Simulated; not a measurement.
# SrBr2: a single-point run

Wanted: a converged single-point run for SrBr2, and a check of what comes out. The structure is shown as the input types it. The cell is built on a prototype (fluorite) and needn't be the phase found in nature.

Computed with an electronic-structure code (density functional or hybrid calculation with the settings of its input, plane waves (as first typed), unless a step's input says otherwise).

4 further runs of the same task are left out: 2 for a known fault of the program, 2 that didn't finish.

### 1 The structure to begin with

The structure is cubic, space group Fm-3m (No. 225). The conventional cell has a = 7.405 Å, b = 7.405 Å, c = 7.405 Å, α = 90.00°, β = 90.00°, γ = 90.00°. Sr (site symmetry m-3m) is surrounded by 8 Br at 3.21 Å. Around Br (site symmetry -43m) lie 4 Sr at 3.21 Å.

The input asks for a charge of -2 e on the cell.

Structure file:

```
Sr Br
1.0
     0.00000    3.70257    3.70257
     3.70257    0.00000    3.70257
     3.70257    3.70257    0.00000
Sr Br
1 2
Cartesian
  0.0000 0.0000 0.0000
  1.8513 1.8513 1.8513
  5.5538 5.5538 5.5538
```

### 2 The calculation

File input.yaml:

```yaml
crystal:
  lattice:
    - [0.0, 3.7025655929, 3.7025655929]
    - [3.7025655929, 0.0, 3.7025655929]
    - [3.7025655929, 3.7025655929, 0.0]
  atoms:
    - { symbol: Sr, position: [0.0, 0.0, 0.0] }
    - { symbol: Br, position: [0.25, 0.25, 0.25] }
    - { symbol: Br, position: [0.75, 0.75, 0.75] }
kpoints:
  mp_grid: { grid: [4, 4, 4] }
hamiltonian:
  xc: pbesol
scf:
  occupations: { method: fixed }
  n_extra_bands: 4
  max_iter: 65
output:
  forces: true
  stress: true
  eigenvalues: true
total_charge: -2
```

On the command line:

```
> dft run input.yaml --threads 4 --pin off --max-ram 3686MiB --backend cpu --events-out ev --progress --plain --runs-dir out
```

What happens when this is run?

The program finished normally, with warnings (band overlap at count, metallic iterate, unresolved pair at count). Its log warns: «a fill by count may have filled part of one level: at k-index 2 the highest filled band, 8.340287 eV, and the lowest empty band, 8.340287 eV, stand 1.243e-14 eV apart ...»

The suspect setting: total_charge is -2. With this charge the calculation describes a differently charged system.

To check: delete total_charge (the default then holds).

Of two timed runs behind this (inputs of 3 atoms), the shorter needed 0.37 s of wall time and the longer 0.44 s, on 4 threads (processor not recorded). Among them: PBEsol single point, 0.37 s. The program was a development build.
